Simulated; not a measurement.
# IrRu2: from a guess to a relaxed structure

Where does this trial cell of IrRu2 go when cell and atoms are let free?

Computed with an electronic-structure code (DFT PBE, scalar-relativistic, plane waves, PAW, unless a step's input says otherwise).

### 1 The starting structure

The structure is trigonal, space group P-3m1 (No. 164). The conventional cell has a = 2.683 Å, b = 2.683 Å, c = 6.571 Å, α = 90.00°, β = 90.00°, γ = 120.00°. Ru (site symmetry 3m) is surrounded by 3 Ir at 2.68 Å and 9 Ru at 2.68 Å. Ir (site symmetry -3m) has 6 Ru at 2.68 Å and 6 Ir at 2.68 Å as nearest neighbours.

Structure file:

```cif
data_structure
_symmetry_space_group_name_H-M 'P-3m1'
_symmetry_Int_Tables_number 164
_cell_length_a 2.6827
_cell_length_b 2.6827
_cell_length_c 6.5713
_cell_angle_alpha 90.000
_cell_angle_beta 90.000
_cell_angle_gamma 120.000
_cell_volume 40.96
loop_
_atom_site_label
_atom_site_type_symbol
_atom_site_symmetry_multiplicity
_atom_site_Wyckoff_symbol
_atom_site_fract_x
_atom_site_fract_y
_atom_site_fract_z
_atom_site_occupancy
Ru1 Ru 2 d 0.66667 0.33333 0.83333 1
Ir1 Ir 1 b 0.00000 0.00000 0.50000 1
```

The start is an ordering of an alloy on its end members' structure types: elements ordered on the sites of the Fe type, Ru/Ir on Fe (P-3m1, No. 164).

### 2 A first look at the guess

The input, input.yaml:

```yaml
crystal:
  lattice:
    - [2.68271456, 0.0, 0.0]
    - [-1.34135728, 2.32329896, 0.0]
    - [0.0, 0.0, 6.57128179]
  atoms:
    - { symbol: Ru, position: [0.66666667, 0.33333333, 0.83333333] }
    - { symbol: Ru, position: [0.33333333, 0.66666667, 0.16666667] }
    - { symbol: Ir, position: [0.0, 0.0, 0.5] }
basis:
  ecutwfc: 420
kpoints:
  mp_grid: { grid: [6, 6, 4] }
hamiltonian:
  xc: pbe
scf:
  occupations: { method: gaussian, width: 0.1 }
  lower_state_search: "off"
output:
  forces: true
  stress: true
  eigenvalues: true
```

Launch:

```console
$ dft run input.yaml --threads 1 --pin off --max-ram 2560MiB --backend cpu --events-out ev --progress --plain --runs-dir out
```

Log (excerpt; [...] marks lines left out):

```text
Warning: RAYON_NUM_THREADS=1 ignored (pool sized by the plan → 1); use --threads N
[...]
Pseudopotentials: kind: paw
Pseudopotential: Ru, paw, valence charge 16, recommended cutoff 420 eV (normal), Ru.paw
Pseudopotential: Ir, paw, valence charge 17, recommended cutoff 420 eV (normal), Ir.paw
Functional definition: PBE
[...]
Crystal: 3 atoms, lattice volume = 40.957 Å³
Basis set: ecut = 420 eV, 819 PW (Γ), exchange–correlation on 36×36×90 points (8 copies of the dense FFT grid, shifted against one another)
Bands: 30, of which v1, the nominal top of the filled ones, is band 25 counted from 1 (24 counted from 0)
Symmetry: 12 space group operations
Space group: P-3m1 (ITA 164), of the structure as read, at distance tolerance 3.4e-5 Å
[...]
SCF iter   6: F=-23692.381745 eV  HF=-23692.381745 eV  |F-HF|=9.54e-9  |Δ(HF+E_count)|=   1.73e-7  Δρ=1.37e-5  dr2=5.60e-8  ethr=2.04e-10  ⟨swp⟩=5.2  Hψ=2977  notcnv=0
[...]
SCF converged after 6 iterations
Free energy (F): -23692.381745 eV
[...]
E sigma→0 (E₀):  -23692.371457 eV
Entropy (-TS):   -0.020576 eV (-6.859 meV/atom)
Fermi energy:    24.556582 eV
[...]
--- Forces (eV/Å), atoms counted from 1 ---
  atom   1  Ru     0.00000000     0.00000000     0.59243090
  atom   2  Ru    -0.00000000    -0.00000000    -0.59243090
  atom   3  Ir     0.00000000     0.00000000     0.00000000
[...]
--- Stress (GPa, compression-positive) ---
       11.898443      -0.000000       0.000000
        0.000000      11.898443      -0.000000
        0.000000      -0.000000       9.548068
  P = ⅓ Tr σ = 11.1150 GPa (111.150 kbar)
--- Band table (eV; the first three rows and the last of 24) ---
[...]
```

Run time: 1.3 s. Hardware: 1 thread of Arm Neoverse V2, shared host; peak memory 0.3 GiB.

Read-out: pressure 11.1 GPa, largest force 0.59 eV/Å, gap on this mesh none (metal). A guess like this is first relaxed loosely on the coarse mesh.

### 3 A loose first relaxation

input.yaml: that of step 2 with these lines changed.

```diff
@@ -22 +22,6 @@
   eigenvalues: true
+relax:
+  adjacent_minimum: "off"
+  f_tol: 0.04
+  max_steps: 70
+  cell: { stress_tol: 0.4 }
```

Launch:

```console
$ dft run input.yaml --threads 1 --pin off --max-ram 2560MiB --backend cpu --events-out ev --progress --plain --runs-dir out
```

Log:

```text
Warning: RAYON_NUM_THREADS=1 ignored (pool sized by the plan → 1); use --threads N
Engine: dft, aarch64-unknown-linux-gnu
[... 4 set-up lines as earlier in the session ...]
  parameter kappa = 0.804
  parameter beta = 0.06672455060314922
  exchange = pbe_x(kappa = kappa, mu = beta*pi^2/3)
  correlation = pbe_c(beta = beta)
Crystal: 3 atoms, lattice volume = 40.957 Å³
Basis set: ecut = 420 eV, 819 PW (Γ), exchange–correlation on 36×36×90 points (8 copies of the dense FFT grid, shifted against one another)
Bands: 30, of which v1, the nominal top of the filled ones, is band 25 counted from 1 (24 counted from 0)
[... 2 set-up lines as earlier in the session ...]
k-points: 24 of 144
Non-local potential: Ru, projectors of the file, l = 0: 3, l = 1: 2, l = 2: 2, l = 3: 1
Non-local potential: Ir, projectors of the file, l = 0: 3, l = 1: 2, l = 2: 2, l = 3: 1
PAW form: soft (Blöchl's): semilocal exchange-correlation on the pseudo side does not see the compensation charge
PAW one-centre angular grid: Ru, 590 points (default); XC on 64 Gauss nodes
PAW one-centre angular grid: Ir, 590 points (default); XC on 64 Gauss nodes
Initial density: superposition of atomic densities (neutral atoms: chi_scale 0, normalization atom), corrected by the library's trained network
Initial wavefunctions: pseudopotential atomic-orbital guess
Functional: x = pbe(κ = 0.804, μ = 0.2195149727645171), c = pbe(β = 0.06672455060314922)
SCF iter   1: F=—  HF=-23692.383057 eV  |F-HF|=—  |Δ(HF+E_count)|=         —  Δρ=9.17e-3  dr2=8.12e-2  ethr=1.77e-3  ⟨swp⟩=4.6  Hψ=2451  notcnv=0
preconditioner: auto → Kerker (q_TF=auto, 2.811 Å⁻¹)  [metal: Δε(μ)=0.077 eV  Ē_g=6.087 eV  σ=0.100 eV  W_gap=0.40  n_scr=10 (ndim 8)  ℏωp=29.0 eV  f_vac=0.000  D(μ)=4.10/eV (n_scr^D=50)]
SCF iter   2: F=—  HF=-23692.382370 eV  |F-HF|=—  |Δ(HF+E_count)|=   6.87e-4  Δρ=4.38e-3  dr2=2.23e-2  ethr=1.66e-4  ⟨swp⟩=1.0  Hψ=912  notcnv=0
SCF iter   3: F=—  HF=-23692.381825 eV  |F-HF|=—  |Δ(HF+E_count)|=   5.46e-4  Δρ=6.98e-4  dr2=6.40e-4  ethr=4.54e-5  ⟨swp⟩=1.0  Hψ=704  notcnv=0
SCF iter   4: F=—  HF=-23692.381761 eV  |F-HF|=—  |Δ(HF+E_count)|=   6.36e-5  Δρ=1.67e-4  dr2=1.68e-5  ethr=1.31e-6  ⟨swp⟩=1.9  Hψ=899  notcnv=0
SCF iter   5: F=—  HF=-23692.381745 eV  |F-HF|=—  |Δ(HF+E_count)|=   1.61e-5  Δρ=6.52e-5  dr2=3.77e-6  ethr=3.42e-8  ⟨swp⟩=2.0  Hψ=1017  notcnv=0
SCF iter   6: F=-23692.381745 eV  HF=-23692.381745 eV  |F-HF|=9.58e-9  |Δ(HF+E_count)|=   1.73e-7  Δρ=1.37e-5  dr2=5.61e-8  ethr=2.04e-10  ⟨swp⟩=5.2  Hψ=2978  notcnv=0
SCF 1 converged in 6 iterations: F = -23692.381745 eV  dr2 = 5.61e-8
relax step   1: F+E_penalty+E_count = -23692.38174472 eV  Δ(F+E_penalty+E_count) = +0.000e0 eV  max|allowed force component| = 5.924e-1 eV/Å  Δτ_max = 0.0000 Å  P = +11.115 GPa  Ω = 40.957 Å³  (6 SCF iters, dr2 threshold 1.00e-7 eV, accepted)
Crystal: 3 atoms, lattice volume = 44.056 Å³
Basis set: ecut = 420 eV, 857 PW (Γ), exchange–correlation on 36×36×90 points (8 copies of the dense FFT grid, shifted against one another)
Initial density: handed on by an earlier stage of this run
Initial wavefunctions: those handed on with the density
iter 1 solved again at ethr=4.62e-5 eV; its pass at ethr=3.10e-3 eV (dr2=2.26e-2 eV) is discarded
SCF iter   1: F=—  HF=-23692.376270 eV  |F-HF|=—  |Δ(HF+E_count)|=         —  Δρ=7.43e-3  dr2=2.25e-2  ethr=4.62e-5  ⟨swp⟩=2.0  Hψ=3309  notcnv=0
preconditioner: auto → Kerker (q_TF=auto, 2.777 Å⁻¹)  [metal: Δε(μ)=0.054 eV  Ē_g=5.509 eV  σ=0.100 eV  W_gap=0.29  n_scr=10 (ndim 8)  ℏωp=28.0 eV  f_vac=0.000  D(μ)=5.61/eV (n_scr^D=82)]
SCF iter   2: F=—  HF=-23692.374663 eV  |F-HF|=—  |Δ(HF+E_count)|=   1.61e-3  Δρ=4.17e-3  dr2=7.08e-3  ethr=4.60e-5  ⟨swp⟩=1.0  Hψ=720  notcnv=0
SCF iter   3: F=—  HF=-23692.374250 eV  |F-HF|=—  |Δ(HF+E_count)|=   4.13e-4  Δρ=6.33e-4  dr2=4.31e-4  ethr=1.44e-5  ⟨swp⟩=2.5  Hψ=1037  notcnv=0
SCF iter   4: F=—  HF=-23692.374218 eV  |F-HF|=—  |Δ(HF+E_count)|=   3.28e-5  Δρ=1.54e-4  dr2=4.06e-5  ethr=8.79e-7  ⟨swp⟩=1.0  Hψ=720  notcnv=0
SCF iter   5: F=—  HF=-23692.374214 eV  |F-HF|=—  |Δ(HF+E_count)|=   3.37e-6  Δρ=4.68e-5  dr2=3.17e-6  ethr=8.29e-8  ⟨swp⟩=1.9  Hψ=886  notcnv=0
SCF iter   6: F=-23692.374214 eV  HF=-23692.374214 eV  |F-HF|=1.02e-8  |Δ(HF+E_count)|=   1.36e-7  Δρ=1.19e-5  dr2=4.50e-8  ethr=6.12e-10  ⟨swp⟩=3.0  Hψ=2706  notcnv=0
SCF 2 converged in 6 iterations: F = -23692.374214 eV  dr2 = 4.50e-8
relax step   2: F+E_penalty+E_count = -23692.37421398 eV  Δ(F+E_penalty+E_count) = +7.531e-3 eV  max|allowed force component| = 1.060e-1 eV/Å  Δτ_max = 0.0390 Å  P = -11.652 GPa  Ω = 44.056 Å³  energy of the carried Pulay correction = -1.525e-3 eV  (6 SCF iters, dr2 threshold 3.00e-7 eV, rejected (line search))
Crystal: 3 atoms, lattice volume = 42.469 Å³
Basis set: ecut = 420 eV, 845 PW (Γ), exchange–correlation on 36×36×90 points (8 copies of the dense FFT grid, shifted against one another)
iter 1 solved again at ethr=1.08e-5 eV; its pass at ethr=3.10e-3 eV (dr2=5.31e-3 eV) is discarded
SCF iter   1: F=—  HF=-23692.443419 eV  |F-HF|=—  |Δ(HF+E_count)|=         —  Δρ=3.22e-3  dr2=4.46e-3  ethr=1.08e-5  ⟨swp⟩=2.0  Hψ=3291  notcnv=0
preconditioner: auto → Kerker (q_TF=auto, 2.794 Å⁻¹)  [metal: Δε(μ)=0.083 eV  Ē_g=5.801 eV  σ=0.100 eV  W_gap=0.43  n_scr=10 (ndim 8)  ℏωp=28.5 eV  f_vac=0.000  D(μ)=4.89/eV (n_scr^D=50)]
SCF iter   2: F=—  HF=-23692.442913 eV  |F-HF|=—  |Δ(HF+E_count)|=   5.05e-4  Δρ=1.79e-3  dr2=1.26e-3  ethr=9.11e-6  ⟨swp⟩=1.0  Hψ=720  notcnv=0
SCF iter   3: F=—  HF=-23692.442790 eV  |F-HF|=—  |Δ(HF+E_count)|=   1.23e-4  Δρ=2.76e-4  dr2=3.60e-5  ethr=2.56e-6  ⟨swp⟩=2.1  Hψ=974  notcnv=0
SCF iter   4: F=—  HF=-23692.442786 eV  |F-HF|=—  |Δ(HF+E_count)|=   3.28e-6  Δρ=4.89e-5  dr2=3.40e-6  ethr=7.35e-8  ⟨swp⟩=1.2  Hψ=738  notcnv=0
SCF iter   5: F=—  HF=-23692.442789 eV  |F-HF|=—  |Δ(HF+E_count)|=   2.73e-6  Δρ=1.54e-5  dr2=3.07e-7  ethr=6.94e-9  ⟨swp⟩=1.8  Hψ=998  notcnv=0
SCF iter   6: F=—  HF=-23692.442789 eV  |F-HF|=—  |Δ(HF+E_count)|=   1.94e-8  Δρ=3.87e-6  dr2=5.44e-9  ethr=6.26e-10  ⟨swp⟩=1.5  Hψ=846  notcnv=0
SCF iter   7: F=-23692.442789 eV  HF=-23692.442789 eV  |F-HF|=2.40e-10  |Δ(HF+E_count)|=  4.18e-10  Δρ=1.02e-6  dr2=4.73e-10  ethr=3.92e-12  ⟨swp⟩=4.1  Hψ=2536  notcnv=0
SCF 3 converged in 7 iterations: F = -23692.442789 eV  dr2 = 4.73e-10
relax step   3: F+E_penalty+E_count = -23692.44278912 eV  Δ(F+E_penalty+E_count) = -6.104e-2 eV  max|allowed force component| = 5.390e-2 eV/Å  Δτ_max = 0.0275 Å  P = -1.345 GPa  Ω = 42.469 Å³  energy of the carried Pulay correction = -7.583e-4 eV  (7 SCF iters, accepted)
Crystal: 3 atoms, lattice volume = 42.330 Å³
iter 1 solved again at ethr=3.59e-8 eV; its pass at ethr=3.10e-3 eV (dr2=1.76e-5 eV) is discarded
SCF iter   1: F=—  HF=-23692.443653 eV  |F-HF|=—  |Δ(HF+E_count)|=         —  Δρ=2.43e-4  dr2=1.94e-5  ethr=3.59e-8  ⟨swp⟩=2.5  Hψ=3460  notcnv=0
preconditioner: auto → Kerker (q_TF=auto, 2.796 Å⁻¹)  [metal: Δε(μ)=0.081 eV  Ē_g=5.821 eV  σ=0.100 eV  W_gap=0.42  n_scr=10 (ndim 8)  ℏωp=28.5 eV  f_vac=0.000  D(μ)=4.87/eV (n_scr^D=50)]
SCF iter   2: F=—  HF=-23692.443653 eV  |F-HF|=—  |Δ(HF+E_count)|=   2.19e-7  Δρ=1.40e-4  dr2=6.43e-6  ethr=3.59e-8  ⟨swp⟩=1.1  Hψ=745  notcnv=0
SCF iter   3: F=—  HF=-23692.443652 eV  |F-HF|=—  |Δ(HF+E_count)|=   8.03e-7  Δρ=2.03e-5  dr2=3.26e-7  ethr=1.31e-8  ⟨swp⟩=2.0  Hψ=970  notcnv=0
iter 4 did not close the SCF: its close was put off for the readings that it lacked (scf_convergence_deferred on its scf_iter line)
SCF iter   4: F=-23692.443652 eV  HF=-23692.443652 eV  |F-HF|=2.49e-8  |Δ(HF+E_count)|=   3.69e-8  Δρ=4.45e-6  dr2=2.91e-8  ethr=6.65e-10  ⟨swp⟩=2.0  Hψ=909  notcnv=0
iter 5 did not close the SCF: its close was put off for the readings that it lacked (scf_convergence_deferred on its scf_iter line)
SCF iter   5: F=-23692.443652 eV  HF=-23692.443652 eV  |F-HF|=1.53e-10  |Δ(HF+E_count)|=   2.35e-9  Δρ=1.18e-6  dr2=3.40e-10  ethr=5.94e-11  ⟨swp⟩=1.2  Hψ=765  notcnv=0
SCF iter   6: F=-23692.443652 eV  HF=-23692.443652 eV  |F-HF|=1.06e-10  |Δ(HF+E_count)|=  4.37e-11  Δρ=3.33e-7  dr2=1.32e-10  ethr=1.00e-12  ⟨swp⟩=1.3  Hψ=1983  notcnv=0
SCF 4 converged in 6 iterations: F = -23692.443652 eV  dr2 = 1.32e-10
relax step   4: F+E_penalty+E_count = -23692.44365242 eV  Δ(F+E_penalty+E_count) = -8.633e-4 eV  max|allowed force component| = 3.887e-2 eV/Å  Δτ_max = 0.0007 Å  P = -0.315 GPa  Ω = 42.330 Å³  energy of the carried Pulay correction = -6.899e-4 eV  (6 SCF iters, dr2 threshold 3.00e-7 eV, accepted)
Basis set: ecut = 420 eV, 845 PW (Γ), exchange–correlation on 40×40×90 points (8 copies of the dense FFT grid, shifted against one another)
Initial wavefunctions: pseudopotential atomic-orbital guess (no wavefunctions were taken with the density)
iter 1 solved again at ethr=1.96e-8 eV; its pass at ethr=3.10e-3 eV (dr2=9.60e-6 eV) is discarded
SCF iter   1: F=—  HF=-23692.444206 eV  |F-HF|=—  |Δ(HF+E_count)|=         —  Δρ=1.68e-4  dr2=7.90e-7  ethr=1.96e-8  ⟨swp⟩=3.0  Hψ=4655  notcnv=0
preconditioner: auto → Kerker (q_TF=auto, 2.796 Å⁻¹)  [metal: Δε(μ)=0.081 eV  Ē_g=5.820 eV  σ=0.100 eV  W_gap=0.42  n_scr=10 (ndim 8)  ℏωp=28.5 eV  f_vac=0.000  D(μ)=4.87/eV (n_scr^D=50)]
SCF iter   2: F=—  HF=-23692.444227 eV  |F-HF|=—  |Δ(HF+E_count)|=   2.10e-5  Δρ=8.66e-5  dr2=2.07e-7  ethr=1.61e-9  ⟨swp⟩=1.0  Hψ=722  notcnv=0
iter 3 did not close the SCF: its close was put off for the readings that it lacked (scf_convergence_deferred on its scf_iter line)
SCF iter   3: F=-23692.444231 eV  HF=-23692.444231 eV  |F-HF|=4.44e-10  |Δ(HF+E_count)|=   3.76e-6  Δρ=2.61e-6  dr2=1.03e-9  ethr=4.23e-10  ⟨swp⟩=3.0  Hψ=1314  notcnv=0
iter 4 did not close the SCF: its close was put off for the readings that it lacked (scf_convergence_deferred on its scf_iter line)
SCF iter   4: F=-23692.444231 eV  HF=-23692.444231 eV  |F-HF|=1.49e-10  |Δ(HF+E_count)|=  9.24e-10  Δρ=4.30e-7  dr2=2.01e-10  ethr=2.10e-12  ⟨swp⟩=2.0  Hψ=1265  notcnv=0
iter 5 did not close the SCF: its close was put off for the readings that it lacked (scf_convergence_deferred on its scf_iter line)
SCF iter   5: F=-23692.444231 eV  HF=-23692.444231 eV  |F-HF|=3.27e-11  |Δ(HF+E_count)|=  1.46e-11  Δρ=1.52e-7  dr2=3.65e-11  ethr=1.00e-12  ⟨swp⟩=1.0  Hψ=720  notcnv=0
iter 6 did not close the SCF: its close was put off for the readings that it lacked (scf_convergence_deferred on its scf_iter line)
SCF iter   6: F=-23692.444231 eV  HF=-23692.444231 eV  |F-HF|=0.00e0  |Δ(HF+E_count)|=  7.28e-12  Δρ=2.18e-8  dr2=6.43e-13  ethr=1.00e-12  ⟨swp⟩=1.0  Hψ=720  notcnv=0
SCF iter   7: F=-23692.444231 eV  HF=-23692.444231 eV  |F-HF|=3.64e-12  |Δ(HF+E_count)|=  3.64e-12  Δρ=6.89e-9  dr2=3.00e-14  ethr=1.00e-12  ⟨swp⟩=1.2  Hψ=1543  notcnv=0
SCF 5 converged in 7 iterations: F = -23692.444231 eV  dr2 = 3.00e-14
relax step   5: F+E_penalty+E_count = -23692.44423093 eV  Δ(F+E_penalty+E_count) = -5.785e-4 eV  max|allowed force component| = 3.892e-2 eV/Å  Δτ_max = 0.0000 Å  P = -0.340 GPa  Ω = 42.330 Å³  stress off target by 3.42e-1 GPa  SCF on the basis re-selected at this cell (its energy is not comparable with the rows above)  (7 SCF iters)
basis re-selected at this cell: Δ(F+E_penalty+E_count) = -5.785e-4 eV, ΔP = -0.025 GPa vs the last step (what re-selecting the basis moved, of the pressure what is left beyond the Pulay correction that the steps carried, after the strain that the cell walked since its last selection, with what the two solves' SCF thresholds leave and, on support functions, any second-order correction that the steps lacked; it is no measure of the basis error at this ecutwfc). The dense FFT grid was sized anew with the basis: this SCF ran on 20×20×45 points, the steps before it on 18×18×45, so part of this shift can come from that change (see relax.cell in the input reference). This SCF's stress stands 3.42e-1 GPa from its target on what of the cell is left free (relax.cell.stress_tol is 4.00e-1 GPa) and its largest allowed force component is 3.89e-2 eV/Å (relax.f_tol is 4.00e-2 eV/Å): within both
SCF converged after 7 iterations
Free energy (F): -23692.444231 eV
Harris-Foulkes:  -23692.444231 eV  (|F-HF|=3.64e-12)
Internal energy: -23692.419891 eV  (E = F + TS)
E sigma→0 (E₀):  -23692.432061 eV
Entropy (-TS):   -0.024340 eV (-8.113 meV/atom)
Fermi energy:    23.569078 eV
--- Per-component energies (eV) ---
  E_band       = -219.894330
  E_kinetic    = 1649.259356
  E_local      = -3660.444937  (includes V_loc(G=0)·N_el)
  E_nonlocal   = 759.048562
  E_hartree    = 1242.518984
  E_xc         = -648.452568
  E_vxc        = -777.731517  (∫ρ·V_xc dr)
  E_paw        = -16144.788013  (= ΣΔE_a)
  E_vpaw       = -675.063454  (= ΣTr[D̂ρ^β])
  E_aug_tail   = -0.000304  (compensation charges beyond the density's cutoff)
  E_ewald      = -6889.560971
  E_smearing   = -0.024340  (= −TS)
  E_closure    = -0.000000  (closes the sum)
  Σ components = -23692.444231   (vs F -23692.444231, Δ=0.00e0)
--- Forces (eV/Å), atoms counted from 1 ---
  atom   1  Ru     0.00000000     0.00000000     0.03891628
  atom   2  Ru     0.00000000     0.00000000    -0.03891628
  atom   3  Ir     0.00000000     0.00000000     0.00000000
  max |Σ_I F_I| component: 6.94e-18 eV/Å
--- Stress (GPa, compression-positive) ---
       -0.341842       0.000000       0.000000
        0.000000      -0.341842       0.000000
        0.000000       0.000000      -0.336138
  P = ⅓ Tr σ = -0.3399 GPa (-3.399 kbar)
--- Band table (eV; the first three rows and the last of 24) ---
  k-point 0: bands = ["-68.9722", "-49.5592", "-49.4627", "-25.8680", "-25.5438", "-25.5438", "-19.7968", "-19.2308", "-19.1375", "-19.1375", "-19.0558", "-19.0558", "14.2356", "16.8213", "17.6406", "20.2686", "20.2686", "20.5669", "20.8384", "20.8384", "21.0357", "21.0357", "21.2955", "21.5803", "23.0715", "23.0715", "23.7602", "23.7602", "24.1221", "24.1221"]
  k-point 1: bands = ["-68.9722", "-49.5594", "-49.4626", "-25.8684", "-25.5438", "-25.5438", "-19.7875", "-19.2401", "-19.1373", "-19.1373", "-19.0560", "-19.0560", "14.4135", "16.7369", "17.4453", "20.0658", "20.2661", "20.2661", "20.7349", "20.8462", "20.8462", "21.1517", "21.1517", "22.9436", "22.9436", "23.0910", "23.2492", "23.2492", "24.6732", "24.6732"]
  k-point 2: bands = ["-68.9722", "-49.5595", "-49.4624", "-25.8687", "-25.5438", "-25.5438", "-19.7780", "-19.2497", "-19.1371", "-19.1371", "-19.0562", "-19.0562", "14.6370", "16.5965", "17.2126", "19.8618", "20.2519", "20.2519", "20.5722", "20.9417", "20.9417", "21.1979", "21.1979", "22.7476", "22.7476", "23.0598", "23.0598", "24.0240", "24.9652", "24.9652"]
  k-point 23: bands = ["-68.9232", "-49.3973", "-49.3973", "-25.9647", "-25.9647", "-25.7705", "-19.6856", "-19.6856", "-19.6757", "-19.5082", "-19.3113", "-19.3113", "18.6451", "18.6451", "18.8258", "18.9201", "18.9201", "19.0078", "20.2251", "20.2251", "20.4847", "22.3799", "22.3799", "22.7606", "24.6407", "24.8040", "24.8040", "30.3658", "30.9286", "31.0403"]
--- Relaxed structure (4 steps of the walk, 3 accepted, 1 SCFs on fresh bases) ---
  F+E_penalty+E_count = -23692.44423093 eV   max|allowed force component| = 3.892e-2 eV/Å   (the final SCF, on the basis selected at the relaxed cell)
  cell:  # Å, volume = 42.3300 Å³
    - [2.7161651386865135, -4.796469771889674e-33, 4.108142138290403e-18]
    - [-1.3580825693432568, 2.3522680109762035, -2.054071069145203e-18]
    - [1.0062852018234066e-17, 1.2727978785707226e-32, 6.625302110420651]
  atoms:
    - { symbol: Ru, position: [0.6666666666666666, 0.3333333333333333, 0.8376250685264386] }
    - { symbol: Ru, position: [0.3333333333333333, 0.6666666666666666, 0.16237493147356152] }
    - { symbol: Ir, position: [3.851859888774472e-34, 0.0, 0.5] }
```

Wall time 7.1 s (1 thread of Arm Neoverse V2, shared host); peak memory 0.33 GiB.

Step by step:

| step | energy from step 1 (eV/cell) | largest force component (eV/Å) | pressure (GPa) | volume (Å³) |
| --- | --- | --- | --- | --- |
| 1 | 0.0000 | 0.5924 | 11.11 | 40.96 |
| 2 | 0.0075 | 0.1060 | -11.65 | 44.06 |
| 3 | -0.0610 | 0.0539 | -1.35 | 42.47 |
| 4 | -0.0619 | 0.0389 | -0.32 | 42.33 |
| 5 | -0.0625 | 0.0389 | -0.34 | 42.33 |

Step 1 is the start. Step 5 repeats the geometry before it on a plane-wave basis chosen anew for that cell, so its energy need not be comparable with the rows above. Step 2 was tried and not accepted.

|  | before | after | change |
| --- | --- | --- | --- |
| a (Å) | 2.683 | 2.716 | +1.2 % |
| b (Å) | 2.683 | 2.716 | +1.2 % |
| c (Å) | 6.571 | 6.625 | +0.8 % |
| volume (Å³/atom) | 13.65 | 14.11 | +3.4 % |
| shortest distance (Å) | 2.683 | 2.662 | -0.8 % |
| space group (0.01 Å) | P-3m1 | P-3m1 | same |

Forces and stress were held to the start's 12 operations: a distortion of lower symmetry was not tested.

### 4 Spin check on a coarse mesh

The input, input.yaml:

```yaml
crystal:
  lattice:
    - [2.7161651387, 0.0, 0.0]
    - [-1.3580825693, 2.352268011, 0.0]
    - [0.0, 0.0, 6.6253021104]
  atoms:
    - { symbol: Ru, position: [0.6666666667, 0.3333333333, 0.8376250685], spin: 1.0 }
    - { symbol: Ru, position: [0.3333333333, 0.6666666667, 0.1623749315], spin: 1.0 }
    - { symbol: Ir, position: [0.0, 0.0, 0.5], spin: 1.0 }
basis:
  ecutwfc: 420
kpoints:
  mp_grid: { grid: [6, 6, 4] }
hamiltonian:
  xc: pbe
scf:
  occupations: { method: gaussian, width: 0.1 }
  lower_state_search: "off"
output:
  forces: true
  stress: true
  eigenvalues: true
  populations: true
magnetization:
  spin_polarized: true
```

Launch:

```console
$ dft run input.yaml --threads 1 --pin off --max-ram 2560MiB --backend cpu --events-out ev --progress --plain --runs-dir out
```

Log (excerpt; [...] marks lines left out):

```text
[...]
SCF converged after 18 iterations
Magnetization: -0.0000 μB (24.5000 up, 24.5000 down)
Absolute magnetization: 0.0000 μB (∫|ρ↑−ρ↓|, with the PAW one-centre terms)
Spin contamination: 0.0000 ħ² per cell (⟨S²⟩ above its minimum at these occupations)
[...]
--- Stress (GPa, compression-positive) ---
       -0.341863      -0.000000       0.000000
       -0.000000      -0.341863       0.000000
        0.000000       0.000000      -0.336125
  P = ⅓ Tr σ = -0.3400 GPa (-3.400 kbar)
--- Band table (eV; the first three rows and the last of 48) ---
[...]
--- Löwdin populations: 3 sites ---
  site symbol       q [e]    m [muB]
     0     Ru     15.9471    -0.0000
     1     Ru     15.9471    -0.0000
     2     Ir     16.7485    -0.0000
  spilling = 0.007290 (of n_electrons = 49.000000)
```

Run time: 5.7 s. Hardware: 1 thread of Arm Neoverse V2, shared host; peak memory 0.33 GiB.

Site by site:

| atom | Löwdin electrons |
| --- | --- |
| Ru1 | 15.95 |
| Ru2 | 15.95 |
| Ir3 | 16.75 |

The Löwdin counts miss 0.36 of the 49 electrons, which the atomic orbitals do not span, so they are no charges.

The same cell is solved with trial moments on Ir and Ru. The largest site moment that stays is 0.00 μB and the cell's total 0.00 μB. The workflow keeps spin only above 0.25 μB on a site, so the next run goes without spin.

[end of part 1 of 2]
